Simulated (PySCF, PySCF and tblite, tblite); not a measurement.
# C6H9N: a scan of pyramidal angle, part 2 of 4

PySCF and tblite. Atoms count from 0.

### Step 9. Shieldings, coordinate held at 26.4: PBE0/pcSseg-1 in tetrahydrofuran

Job settings and geometry (Å):

```
{"job": {"kind": "nmr", "xc": "PBE0", "basis": "pcSseg-1", "solvent": "tetrahydrofuran", "every": 1, "pop": false}, "charge": 0, "multiplicity": 1}
N     -2.939780    -0.005214    -0.398428
C     -1.682339    -0.687271    -0.223919
C     -0.503388     0.192573    -0.070804
C      0.017932     1.396562    -0.006788
C      0.966315     0.265610     0.127182
C      2.216536    -0.242834    -0.471709
C      2.012572    -0.234039     1.041600
H     -3.259198     0.515532     0.402599
H     -3.034661     0.504321    -1.262281
H     -1.759139    -1.329369     0.662134
H     -1.521909    -1.341376    -1.089666
H     -0.095672     2.453071    -0.027553
H      2.926146     0.457299    -0.890023
H      2.212342    -1.201195    -0.972016
H      2.588360     0.471241     1.624577
H      1.874153    -1.186578     1.533845
```

Log:

```text
coarse grid: 13160 points
cycle   1  E = -288.2025407226  dE =  1.211e+00  |g| = 4.309e-01  |ddm| = 3.625e+00
cycle   2  E = -288.1993242594  dE =  3.216e-03  |g| = 4.721e-01  |ddm| = 8.483e-01
cycle   3  E = -288.2503199412  dE = -5.100e-02  |g| = 5.637e-02  |ddm| = 4.417e-01
cycle   4  E = -288.2508510326  dE = -5.311e-04  |g| = 2.759e-02  |ddm| = 6.965e-02
cycle   5  E = -288.2510176262  dE = -1.666e-04  |g| = 9.116e-03  |ddm| = 3.044e-02
cycle   6  E = -288.2510356171  dE = -1.799e-05  |g| = 2.818e-03  |ddm| = 9.512e-03
cycle   7  E = -288.2510375514  dE = -1.934e-06  |g| = 2.686e-04  |ddm| = 2.961e-03
final grid: 126592 points
cycle   8  E = -288.2907596401  dE = -3.388e-05  |g| = 7.898e-03  |ddm| = 3.529e-02
cycle   9  E = -288.2907575430  dE =  2.097e-06  |g| = 8.678e-03  |ddm| = 1.521e-02
cycle  10  E = -288.2907751153  dE = -1.757e-05  |g| = 8.167e-04  |ddm| = 7.383e-03
cycle  11  E = -288.2907752672  dE = -1.519e-07  |g| = 1.526e-04  |ddm| = 8.810e-04
cycle  12  E = -288.2907752710  dE = -3.852e-09  |g| = 8.768e-05  |ddm| = 1.980e-04
cycle  13  E = -288.2907752728  dE = -1.775e-09  |g| = 1.584e-05  |ddm| = 8.330e-05
cycle  14  E = -288.2907752728  dE = -5.377e-11  |g| = 3.254e-06  |ddm| = 1.815e-05
converged SCF energy = -288.2907752728

GIAO shielding tensors (ppm)
atom      isotropic    diamagn.    paramagn.     s11        s22        s33       span
  0 N      246.836     315.618     -68.781    204.484    267.565    268.460     63.976
  1 C      142.846     242.276     -99.429    124.980    138.246    165.313     40.334
  2 C       45.065     258.622    -213.556    -93.608     75.511    153.292    246.900
  3 C       75.922     255.233    -179.311    -57.466    105.357    179.875    237.342
  4 C      163.142     246.289     -83.147     97.379    171.695    220.352    122.973
  5 C      182.514     253.683     -71.170    158.427    175.465    213.648     55.221
  6 C      182.516     253.666     -71.150    158.415    175.469    213.664     55.249
  7 H       30.522      30.729      -0.207     23.802     27.383     40.381     16.579
  8 H       30.524      30.727      -0.204     23.805     27.381     40.385     16.580
  9 H       27.524      28.554      -1.030     21.594     28.222     32.757     11.163
 10 H       27.525      28.555      -1.029     21.594     28.226     32.755     11.161
 11 H       24.758      34.560      -9.802     21.681     24.638     27.956      6.275
 12 H       31.194      30.646       0.549     25.469     28.202     39.913     14.444
 13 H       31.128      31.469      -0.342     25.376     28.530     39.478     14.102
 14 H       31.192      30.641       0.551     25.467     28.197     39.912     14.445
 15 H       31.128      31.467      -0.339     25.374     28.532     39.479     14.104
```

Wall time 18 s (1 thread of Intel Xeon Platinum 8488C, shared host); peak memory 0.85 GiB.

Key values: HOMO -6.24 eV, LUMO 0.42 eV; dipole 1.19 D.

### Step 10. Shieldings, coordinate held at -35.7: PBE0/pcSseg-1 in tetrahydrofuran

Job settings and geometry (Å):

```
{"job": {"kind": "nmr", "xc": "PBE0", "basis": "pcSseg-1", "solvent": "tetrahydrofuran", "every": 1, "pop": false}, "charge": 0, "multiplicity": 1}
N     -2.839442     0.218057    -0.593470
C     -1.647567    -0.585234    -0.363018
C     -0.474564     0.268340    -0.132697
C      0.071546     1.451396     0.027074
C      0.983443     0.286825     0.133439
C      2.246809    -0.224872    -0.435085
C      1.970323    -0.296950     1.064891
H     -2.989601     0.844302     0.190738
H     -3.653559    -0.381550    -0.673967
H     -1.736749    -1.280596     0.494749
H     -1.471851    -1.197093    -1.256832
H     -0.020509     2.509065     0.060018
H      2.995532     0.475803    -0.776785
H      2.239675    -1.150053    -0.993953
H      2.536971     0.356745     1.712782
H      1.781781    -1.270132     1.496389
```

Log:

```text
coarse grid: 13160 points
cycle   1  E = -288.2037900901  dE =  1.202e+00  |g| = 4.267e-01  |ddm| = 3.634e+00
cycle   2  E = -288.2008346801  dE =  2.955e-03  |g| = 4.655e-01  |ddm| = 8.167e-01
cycle   3  E = -288.2508519392  dE = -5.002e-02  |g| = 5.453e-02  |ddm| = 4.196e-01
cycle   4  E = -288.2513384729  dE = -4.865e-04  |g| = 2.636e-02  |ddm| = 6.243e-02
cycle   5  E = -288.2514895800  dE = -1.511e-04  |g| = 8.592e-03  |ddm| = 2.779e-02
cycle   6  E = -288.2515051294  dE = -1.555e-05  |g| = 3.034e-03  |ddm| = 9.160e-03
cycle   7  E = -288.2515073519  dE = -2.222e-06  |g| = 2.609e-04  |ddm| = 2.933e-03
final grid: 126592 points
cycle   8  E = -288.2910677825  dE = -3.424e-05  |g| = 7.745e-03  |ddm| = 3.551e-02
cycle   9  E = -288.2910658407  dE =  1.942e-06  |g| = 8.481e-03  |ddm| = 1.493e-02
cycle  10  E = -288.2910828862  dE = -1.705e-05  |g| = 8.149e-04  |ddm| = 7.211e-03
cycle  11  E = -288.2910830341  dE = -1.479e-07  |g| = 1.819e-04  |ddm| = 8.360e-04
cycle  12  E = -288.2910830397  dE = -5.558e-09  |g| = 1.022e-04  |ddm| = 2.288e-04
cycle  13  E = -288.2910830421  dE = -2.438e-09  |g| = 1.612e-05  |ddm| = 9.152e-05
cycle  14  E = -288.2910830422  dE = -5.878e-11  |g| = 3.367e-06  |ddm| = 1.950e-05
converged SCF energy = -288.2910830422

GIAO shielding tensors (ppm)
atom      isotropic    diamagn.    paramagn.     s11        s22        s33       span
  0 N      240.697     313.054     -72.357    197.569    253.072    271.450     73.881
  1 C      142.247     244.472    -102.225    125.356    138.367    163.020     37.663
  2 C       48.521     257.038    -208.518    -90.539     76.605    159.497    250.037
  3 C       75.574     254.703    -179.129    -56.978    104.637    179.064    236.042
  4 C      164.385     245.582     -81.197     96.508    171.241    225.407    128.899
  5 C      182.529     253.504     -70.975    158.628    175.591    213.369     54.741
  6 C      182.753     253.329     -70.575    158.654    175.587    214.019     55.365
  7 H       30.661      30.506       0.155     23.558     29.465     38.959     15.401
  8 H       30.462      27.586       2.875     22.734     26.946     41.705     18.971
  9 H       27.183      29.709      -2.527     21.331     27.292     32.925     11.595
 10 H       27.536      28.945      -1.409     22.669     27.276     32.664      9.995
 11 H       24.681      34.081      -9.400     21.570     24.489     27.983      6.413
 12 H       31.136      30.378       0.758     25.369     28.142     39.898     14.529
 13 H       31.093      31.310      -0.217     25.301     28.522     39.456     14.155
 14 H       31.212      30.456       0.756     25.492     28.169     39.975     14.484
 15 H       31.147      31.373      -0.226     25.424     28.565     39.453     14.028
```

Run time: 19 s. Hardware: 1 thread of Intel Xeon Platinum 8488C, shared host; peak memory 0.86 GiB.

This run: HOMO -6.24 eV, LUMO 0.39 eV; dipole 2.19 D.

### Step 11. Shieldings, coordinate held at -13: PBE0/pcSseg-1 in tetrahydrofuran

Job settings and geometry (Å):

```
{"job": {"kind": "nmr", "xc": "PBE0", "basis": "pcSseg-1", "solvent": "tetrahydrofuran", "every": 1, "pop": false}, "charge": 0, "multiplicity": 1}
N     -2.873033     0.170245    -0.396522
C     -1.673197    -0.599922    -0.230524
C     -0.473836     0.251784    -0.070694
C      0.087300     1.436174    -0.000105
C      0.996703     0.273797     0.130956
C      2.235897    -0.264853    -0.466032
C      2.028030    -0.255609     1.046680
H     -3.483135     0.300969     0.383187
H     -3.265648     0.276222    -1.308478
H     -1.748257    -1.251305     0.652347
H     -1.511702    -1.255989    -1.097785
H      0.006104     2.494735    -0.016273
H      2.963612     0.420508    -0.877346
H      2.212652    -1.220446    -0.971306
H      2.618673     0.435812     1.631219
H      1.868303    -1.205001     1.538688
```

Log:

```text
coarse grid: 13160 points
cycle   1  E = -288.1939847782  dE =  1.229e+00  |g| = 4.394e-01  |ddm| = 3.630e+00
cycle   2  E = -288.1894139863  dE =  4.571e-03  |g| = 4.867e-01  |ddm| = 8.679e-01
cycle   3  E = -288.2433594337  dE = -5.395e-02  |g| = 5.164e-02  |ddm| = 4.544e-01
cycle   4  E = -288.2437882419  dE = -4.288e-04  |g| = 2.672e-02  |ddm| = 6.941e-02
cycle   5  E = -288.2439450971  dE = -1.569e-04  |g| = 8.378e-03  |ddm| = 2.852e-02
cycle   6  E = -288.2439605311  dE = -1.543e-05  |g| = 2.415e-03  |ddm| = 8.569e-03
cycle   7  E = -288.2439619365  dE = -1.405e-06  |g| = 2.760e-04  |ddm| = 2.457e-03
final grid: 126592 points
cycle   8  E = -288.2840447023  dE = -3.340e-05  |g| = 7.861e-03  |ddm| = 3.435e-02
cycle   9  E = -288.2840426061  dE =  2.096e-06  |g| = 8.646e-03  |ddm| = 1.523e-02
cycle  10  E = -288.2840600675  dE = -1.746e-05  |g| = 8.096e-04  |ddm| = 7.450e-03
cycle  11  E = -288.2840602157  dE = -1.482e-07  |g| = 1.602e-04  |ddm| = 8.654e-04
cycle  12  E = -288.2840602197  dE = -3.978e-09  |g| = 9.792e-05  |ddm| = 2.105e-04
cycle  13  E = -288.2840602219  dE = -2.240e-09  |g| = 1.424e-05  |ddm| = 9.012e-05
cycle  14  E = -288.2840602220  dE = -4.638e-11  |g| = 3.389e-06  |ddm| = 1.987e-05
converged SCF energy = -288.2840602220

GIAO shielding tensors (ppm)
atom      isotropic    diamagn.    paramagn.     s11        s22        s33       span
  0 N      260.749     313.974     -53.225    202.096    285.348    294.804     92.708
  1 C      144.134     242.407     -98.273    123.506    140.702    168.196     44.689
  2 C       44.324     257.302    -212.978    -93.068     76.477    149.564    242.632
  3 C       76.785     254.517    -177.732    -56.102    106.856    179.601    235.703
  4 C      162.957     246.203     -83.247     97.950    171.764    219.156    121.206
  5 C      182.543     253.543     -71.000    158.451    175.442    213.737     55.287
  6 C      182.559     253.524     -70.965    158.398    175.455    213.824     55.426
  7 H       30.643      29.305       1.338     23.123     26.923     41.882     18.759
  8 H       30.622      29.279       1.343     23.113     26.861     41.890     18.777
  9 H       27.349      28.715      -1.365     21.048     28.464     32.536     11.488
 10 H       27.366      28.712      -1.346     21.116     28.469     32.513     11.397
 11 H       24.765      34.174      -9.409     21.617     24.641     28.037      6.420
 12 H       31.210      30.535       0.675     25.451     28.229     39.951     14.501
 13 H       31.136      31.397      -0.261     25.386     28.577     39.445     14.059
 14 H       31.214      30.539       0.675     25.454     28.233     39.955     14.501
 15 H       31.140      31.400      -0.260     25.389     28.581     39.448     14.059
```

It took 18 s on 1 thread of Intel Xeon Platinum 8488C, shared host; peak memory 0.88 GiB.

Key values: HOMO -6.17 eV, LUMO 0.51 eV; dipole 2.21 D.

### Step 12. Shieldings, coordinate held at 13.8: PBE0/pcSseg-1 in tetrahydrofuran

Job settings and geometry (Å):

```
{"job": {"kind": "nmr", "xc": "PBE0", "basis": "pcSseg-1", "solvent": "tetrahydrofuran", "every": 1, "pop": false}, "charge": 0, "multiplicity": 1}
N     -2.917210     0.048502    -0.397158
C     -1.684455    -0.659462    -0.225594
C     -0.490401     0.204253    -0.069975
C      0.044685     1.401727    -0.005064
C      0.980616     0.260689     0.128988
C      2.231739    -0.248536    -0.468718
C      2.026753    -0.238463     1.044657
H     -3.360472     0.454773     0.401987
H     -3.133459     0.440923    -1.291345
H     -1.764086    -1.302667     0.660156
H     -1.527413    -1.314326    -1.092072
H     -0.056081     2.459057    -0.025989
H      2.940310     0.453899    -0.885689
H      2.230835    -1.205873    -0.971501
H      2.600595     0.470373     1.625863
H      1.890237    -1.189380     1.541077
```

Log:

```text
coarse grid: 13160 points
cycle   1  E = -288.1967394651  dE =  1.226e+00  |g| = 4.371e-01  |ddm| = 3.628e+00
cycle   2  E = -288.1924771460  dE =  4.262e-03  |g| = 4.833e-01  |ddm| = 8.475e-01
cycle   3  E = -288.2456057245  dE = -5.313e-02  |g| = 5.387e-02  |ddm| = 4.450e-01
cycle   4  E = -288.2460806995  dE = -4.750e-04  |g| = 2.758e-02  |ddm| = 6.928e-02
cycle   5  E = -288.2462476049  dE = -1.669e-04  |g| = 8.952e-03  |ddm| = 3.005e-02
cycle   6  E = -288.2462652821  dE = -1.768e-05  |g| = 2.482e-03  |ddm| = 9.128e-03
cycle   7  E = -288.2462667761  dE = -1.494e-06  |g| = 2.849e-04  |ddm| = 2.655e-03
final grid: 126592 points
cycle   8  E = -288.2861766108  dE = -3.343e-05  |g| = 7.834e-03  |ddm| = 3.416e-02
cycle   9  E = -288.2861745964  dE =  2.014e-06  |g| = 8.599e-03  |ddm| = 1.511e-02
cycle  10  E = -288.2861918287  dE = -1.723e-05  |g| = 7.966e-04  |ddm| = 7.302e-03
cycle  11  E = -288.2861919730  dE = -1.444e-07  |g| = 1.484e-04  |ddm| = 8.621e-04
cycle  12  E = -288.2861919766  dE = -3.619e-09  |g| = 8.547e-05  |ddm| = 1.938e-04
cycle  13  E = -288.2861919783  dE = -1.686e-09  |g| = 1.530e-05  |ddm| = 8.090e-05
cycle  14  E = -288.2861919784  dE = -5.298e-11  |g| = 3.364e-06  |ddm| = 1.798e-05
converged SCF energy = -288.2861919784

GIAO shielding tensors (ppm)
atom      isotropic    diamagn.    paramagn.     s11        s22        s33       span
  0 N      256.918     315.045     -58.127    202.245    284.204    284.305     82.060
  1 C      143.193     241.995     -98.803    123.433    140.141    166.003     42.570
  2 C       44.504     257.915    -213.411    -94.369     76.398    151.483    245.852
  3 C       76.106     254.993    -178.887    -57.349    105.684    179.983    237.332
  4 C      162.905     246.149     -83.244     97.536    171.813    219.364    121.828
  5 C      182.396     253.649     -71.253    158.187    175.362    213.639     55.452
  6 C      182.399     253.634     -71.235    158.193    175.350    213.654     55.461
  7 H       30.647      30.348       0.299     23.464     27.086     41.392     17.929
  8 H       30.641      30.340       0.301     23.464     27.070     41.389     17.925
  9 H       27.409      28.471      -1.063     21.218     28.335     32.674     11.457
 10 H       27.412      28.473      -1.060     21.230     28.335     32.671     11.441
 11 H       24.775      34.454      -9.679     21.688     24.679     27.957      6.270
 12 H       31.202      30.609       0.593     25.453     28.234     39.919     14.465
 13 H       31.116      31.415      -0.299     25.392     28.514     39.442     14.051
 14 H       31.199      30.604       0.595     25.451     28.230     39.916     14.465
 15 H       31.115      31.412      -0.297     25.390     28.514     39.442     14.051
```

It took 19 s on 1 thread of Intel Xeon Platinum 8488C, shared host; peak memory 0.86 GiB.

In short: HOMO -6.20 eV, LUMO 0.47 eV; dipole 1.47 D.

### Step 13. Shieldings, coordinate held at 35.9: PBE0/pcSseg-1 in tetrahydrofuran

Job settings and geometry (Å):

```
{"job": {"kind": "nmr", "xc": "PBE0", "basis": "pcSseg-1", "solvent": "tetrahydrofuran", "every": 1, "pop": false}, "charge": 0, "multiplicity": 1}
N     -2.957934    -0.030193    -0.400276
C     -1.687399    -0.714663    -0.223821
C     -0.519518     0.173116    -0.073213
C     -0.012562     1.383208    -0.010877
C      0.948726     0.262222     0.123570
C      2.203008    -0.236947    -0.474172
C      1.997538    -0.228278     1.039368
H     -3.142039     0.571935     0.395667
H     -2.924021     0.558885    -1.226147
H     -1.763809    -1.357066     0.661825
H     -1.529363    -1.369381    -1.089147
H     -0.140725     2.437882    -0.031966
H      2.909212     0.467851    -0.890851
H      2.204997    -1.194081    -0.977456
H      2.566018     0.484012     1.621181
H      1.866142    -1.180170     1.535064
```

Log:

```text
coarse grid: 13160 points
cycle   1  E = -288.2066286859  dE =  1.197e+00  |g| = 4.233e-01  |ddm| = 3.624e+00
cycle   2  E = -288.2042703618  dE =  2.358e-03  |g| = 4.602e-01  |ddm| = 8.414e-01
cycle   3  E = -288.2530586001  dE = -4.879e-02  |g| = 5.853e-02  |ddm| = 4.370e-01
cycle   4  E = -288.2536399584  dE = -5.814e-04  |g| = 2.777e-02  |ddm| = 6.973e-02
cycle   5  E = -288.2538086939  dE = -1.687e-04  |g| = 9.172e-03  |ddm| = 3.075e-02
cycle   6  E = -288.2538266775  dE = -1.798e-05  |g| = 3.034e-03  |ddm| = 9.719e-03
cycle   7  E = -288.2538289237  dE = -2.246e-06  |g| = 2.466e-04  |ddm| = 3.146e-03
final grid: 126592 points
cycle   8  E = -288.2933681396  dE = -3.426e-05  |g| = 7.959e-03  |ddm| = 3.919e-02
cycle   9  E = -288.2933659908  dE =  2.149e-06  |g| = 8.737e-03  |ddm| = 1.532e-02
cycle  10  E = -288.2933838781  dE = -1.789e-05  |g| = 8.428e-04  |ddm| = 7.468e-03
cycle  11  E = -288.2933840400  dE = -1.619e-07  |g| = 1.570e-04  |ddm| = 8.999e-04
cycle  12  E = -288.2933840440  dE = -4.024e-09  |g| = 9.146e-05  |ddm| = 2.059e-04
cycle  13  E = -288.2933840460  dE = -1.936e-09  |g| = 1.631e-05  |ddm| = 8.819e-05
cycle  14  E = -288.2933840460  dE = -6.094e-11  |g| = 3.180e-06  |ddm| = 1.862e-05
converged SCF energy = -288.2933840460

GIAO shielding tensors (ppm)
atom      isotropic    diamagn.    paramagn.     s11        s22        s33       span
  0 N      237.948     317.435     -79.488    207.662    252.246    253.935     46.272
  1 C      142.633     242.920    -100.287    126.780    136.237    164.881     38.100
  2 C       45.435     259.421    -213.986    -92.753     75.363    153.695    246.448
  3 C       75.330     255.520    -180.190    -58.427    104.173    180.244    238.671
  4 C      163.097     246.186     -83.089     97.061    171.632    220.597    123.536
  5 C      182.441     253.696     -71.255    158.307    175.486    213.530     55.223
  6 C      182.486     253.703     -71.217    158.316    175.472    213.670     55.354
  7 H       30.422      31.187      -0.765     24.149     27.712     39.404     15.255
  8 H       30.422      31.177      -0.756     24.151     27.705     39.409     15.258
  9 H       27.652      28.733      -1.081     22.025     28.064     32.867     10.842
 10 H       27.653      28.740      -1.088     22.021     28.068     32.868     10.847
 11 H       24.719      34.639      -9.920     21.609     24.610     27.937      6.328
 12 H       31.170      30.653       0.516     25.447     28.165     39.897     14.451
 13 H       31.104      31.486      -0.382     25.352     28.510     39.452     14.100
 14 H       31.184      30.667       0.517     25.456     28.182     39.915     14.459
 15 H       31.111      31.493      -0.382     25.365     28.509     39.459     14.095
```

Wall time 20 s (1 thread of Intel Xeon Platinum 8488C, shared host); peak memory 0.86 GiB.

Key values: HOMO -6.28 eV, LUMO 0.38 eV; dipole 1.10 D.

(Continued in part 3 of 4.)
